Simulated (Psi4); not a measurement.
# Si2H4F2 (SMILES F[SiH2][SiH2]F) at OMP2/6-31G(d) (density fitting for correlation, spherical functions)

What is the energy change on altering one bond length of Si2H4F2 at OMP2/6-31G* (density fitting for correlation, spherical functions)? 

Program for the calculation: Psi4 1.11.

1 further run of the same task is left out (set aside as unsound or not needed).

## 1. The molecule

The species is Si2H4F2 (8 atoms), meant as a singlet with charge 0. SMILES: `F[SiH2][SiH2]F`. Geometry: relaxed at PBE0-D4/def2-TZVP. This is one conformer, not always the lowest.

Bond lengths: F1–Si2 1.605 Å, Si2–Si3 2.350 Å, Si3–F4 1.605 Å, Si2–H5 1.485 Å, Si2–H6 1.487 Å, Si3–H7 1.487 Å, Si3–H8 1.485 Å. Some angles: F1–Si2–Si3 110.4°, Si2–Si3–F4 110.4°, F1–Si2–H5 108.0°, F1–Si2–H6 108.1°, Si3–Si2–H5 111.7°, Si3–Si2–H6 109.2°, Si2–Si3–H7 109.2°, Si2–Si3–H8 111.7°, F4–Si3–H7 108.1°, F4–Si3–H8 108.0°.

## 2. The energy at OMP2/6-31G(d) (density fitting for correlation, spherical functions)

The input, run_ase.py:

```python
import numpy as np
from ase.calculators.psi4 import Psi4
from ase import Atoms

atoms = Atoms(['F', 'Si', 'Si', 'F', 'H', 'H', 'H', 'H'], positions=[
    [-1.934800, 1.205800, -0.274500],
    [-0.357800, 1.128100, 0.012400],
    [0.358600, -1.109600, 0.044100],
    [0.281000, -1.742000, -1.428800],
    [0.340100, 1.914200, -1.037000],
    [-0.099800, 1.743700, 1.341600],
    [1.774800, -1.164000, 0.495400],
    [-0.477100, -1.941900, 0.946800],
])
calc = Psi4(atoms=atoms, method='omp2', basis='6-31G*', memory='2200MB', num_threads=1, charge=0, multiplicity=1, label='f2h4si2')
calc.psi4.set_options({'puream': True, 'e_convergence': 1e-09, 'd_convergence': 1e-08, 'scf_type': 'pk', 'num_frozen_docc': 12})
atoms.calc = calc

print(f'energy: {atoms.get_potential_energy():.6f} eV')
```

Command:

```sh
$ python run_ase.py
```

f2h4si2.dat:

```text
[...]
  Running in c1 symmetry.
[...]
  Nuclear repulsion =  221.605031983874795
[...]
  Multiplicity = 1
[...]
  Nalpha       = 25
  Nbeta        = 25
[...]
    Number of basis functions: 72
[...]
   @RHF iter   1:  -779.06072964215423   -1.00559e+00   5.63519e-03 DIIS/ADIIS
[...]
   @RHF iter  10:  -779.14077017844784   -3.41061e-12   5.95407e-09 DIIS
[...]
    Orbital Energies [Eh]
    ---------------------
    Doubly Occupied:
       1A    -68.808804     2A    -68.808787     3A    -26.285045
       4A    -26.285030     5A     -6.167494     6A     -6.167359
       7A     -4.274118     8A     -4.274039     9A     -4.272686
      10A     -4.272682    11A     -4.272653    12A     -4.272033
      13A     -1.581337    14A     -1.580821    15A     -0.791446
      16A     -0.750474    17A     -0.667644    18A     -0.665475
      19A     -0.662391    20A     -0.658651    21A     -0.646364
      22A     -0.601061    23A     -0.496768    24A     -0.490418
      25A     -0.417075
[...]
  @RHF Final Energy:  -779.14077017844784
   => Energetics <=
    Nuclear Repulsion Energy =            221.6050319838747953
    One-Electron Energy =               -1525.1502917183445334
    Two-Electron Energy =                 524.4044895560218720
    Total Energy =                       -779.1407701784478377
[...]
 Multipole Moments:
 ------------------------------------------------------------------------------------
     Multipole            Electronic (a.u.)      Nuclear  (a.u.)        Total (a.u.)
 ------------------------------------------------------------------------------------
 L = 1.  Multiply by 2.5417464519 to convert [e a0] to [Debye]
 Dipole X            :         -3.0213147            3.5828033            0.5614886
 Dipole Y            :         -1.0127485            1.2010570            0.1883085
 Dipole Z            :         -3.2129387            3.8103377            0.5973990
 Magnitude           :                                                    0.8411986
[...]
	Warning: cc_lambda option is changed to TRUE
	For this residual convergence, default PCG convergence is:     1.00e-07
[...]
	DF-MP2 Total Energy (a.u.)         :  -779.63760960572426
[...]
	DF-MP2 Total Energy (a.u.)         :  -779.64400503439583
[...]
	DF-OMP2 Total Energy (a.u.)        :  -779.64400503440527
[...]
```

The script printed:

```text
energy: -21215.193983 eV
```

It took 11 s on 1 thread of Intel Xeon Platinum 8488C (Sapphire Rapids), shared host; peak memory 0.28 GiB.

## 3. The distorted shape at the same level

The input, run_ase.py:

```python
import numpy as np
from ase.calculators.psi4 import Psi4
from ase import Atoms

a = Atoms(['F', 'Si', 'Si', 'F', 'H', 'H', 'H', 'H'], positions=[
    [-1.809470, 1.330620, -0.409878],
    [-0.232470, 1.252920, -0.122978],
    [0.483930, -0.984780, -0.091278],
    [0.406330, -1.617180, -1.564178],
    [0.465430, 2.039020, -1.172378],
    [0.025530, 1.868520, 1.206222],
    [1.900130, -1.039180, 0.360022],
    [-0.477100, -1.941900, 0.946800],
])
calc = Psi4(atoms=a, method='omp2', basis='6-31G*', memory='2200MB', num_threads=1, charge=0, multiplicity=1, label='calc')
calc.psi4.set_options({'puream': True, 'e_convergence': 1e-09, 'd_convergence': 1e-08, 'scf_type': 'pk', 'num_frozen_docc': 12})
a.calc = calc

print(f'energy: {a.get_potential_energy():.6f} eV')
```

Command:

```sh
$ python run_ase.py
```

calc.dat:

```text
[...]
  Running in c1 symmetry.
[...]
  Nuclear repulsion =  220.650989342530465
[...]
  Multiplicity = 1
[...]
  Nalpha       = 25
  Nbeta        = 25
[...]
    Number of basis functions: 72
[...]
   @RHF iter   1:  -779.04519306473003   -1.06817e+00   5.63946e-03 ADIIS/DIIS
[...]
   @RHF iter  11:  -779.12552842998923   -6.82121e-13   2.51124e-09 DIIS
[...]
    Orbital Energies [Eh]
    ---------------------
    Doubly Occupied:
       1A    -68.826338     2A    -68.813294     3A    -26.290691
       4A    -26.287222     5A     -6.181104     6A     -6.171702
       7A     -4.287949     8A     -4.286366     9A     -4.286055
      10A     -4.278352    11A     -4.276944    12A     -4.276669
      13A     -1.586125    14A     -1.583090    15A     -0.791708
      16A     -0.751287    17A     -0.671292    18A     -0.667519
      19A     -0.665195    20A     -0.661740    21A     -0.645960
      22A     -0.595183    23A     -0.497227    24A     -0.472591
      25A     -0.416445
[...]
  @RHF Final Energy:  -779.12552842998923
   => Energetics <=
    Nuclear Repulsion Energy =            220.6509893425304654
    One-Electron Energy =               -1523.0169405945598555
    Two-Electron Energy =                 523.2404228220401592
    Total Energy =                       -779.1255284299892310
[...]
 Multipole Moments:
 ------------------------------------------------------------------------------------
     Multipole            Electronic (a.u.)      Nuclear  (a.u.)        Total (a.u.)
 ------------------------------------------------------------------------------------
 L = 1.  Multiply by 2.5417464519 to convert [e a0] to [Debye]
 Dipole X            :         -2.8142201            3.4677683            0.6535482
 Dipole Y            :         -0.7713870            1.0864901            0.3151031
 Dipole Z            :         -3.4401175            3.9345953            0.4944777
 Magnitude           :                                                    0.8780224
[...]
	Warning: cc_lambda option is changed to TRUE
	For this residual convergence, default PCG convergence is:     1.00e-07
[...]
	DF-MP2 Total Energy (a.u.)         :  -779.62459751948370
[...]
	DF-MP2 Total Energy (a.u.)         :  -779.63109413752568
[...]
	DF-OMP2 Total Energy (a.u.)        :  -779.63109413753091
[...]
```

On the terminal:

```text
energy: -21214.842659 eV
```

Wall time 12 s (1 thread of Intel Xeon Platinum 8488C (Sapphire Rapids), shared host); peak memory 0.29 GiB.

## 4. Outcome

At OMP2/6-31G* (density fitting for correlation, spherical functions), 12 core orbitals frozen:

```
                                                          quantity          value
                                         first shape: total energy  -779.64401 Eh
                  first shape: HOMO energy (Hartree–Fock orbitals)      -11.35 eV
                  first shape: LUMO energy (Hartree–Fock orbitals)        2.67 eV
                first shape: HOMO–LUMO gap (Hartree–Fock orbitals)       14.02 eV
         first shape: correlation energy (12 core orbitals frozen)     -503.2 mEh
                                     distorted shape: total energy  -779.63109 Eh
              distorted shape: HOMO energy (Hartree–Fock orbitals)      -11.33 eV
              distorted shape: LUMO energy (Hartree–Fock orbitals)        2.59 eV
            distorted shape: HOMO–LUMO gap (Hartree–Fock orbitals)       13.92 eV
     distorted shape: correlation energy (12 core orbitals frozen)     -505.6 mEh
energy change with the Si3–H8 bond stretched from 1.485 to 1.708 Å       0.351 eV
```

With the Si3–H8 bond stretched from 1.485 to 1.708 Å the energy rises by 0.35 eV (8.1 kcal/mol). The first shape isn't relaxed at this level, so the change isn't measured from a minimum.
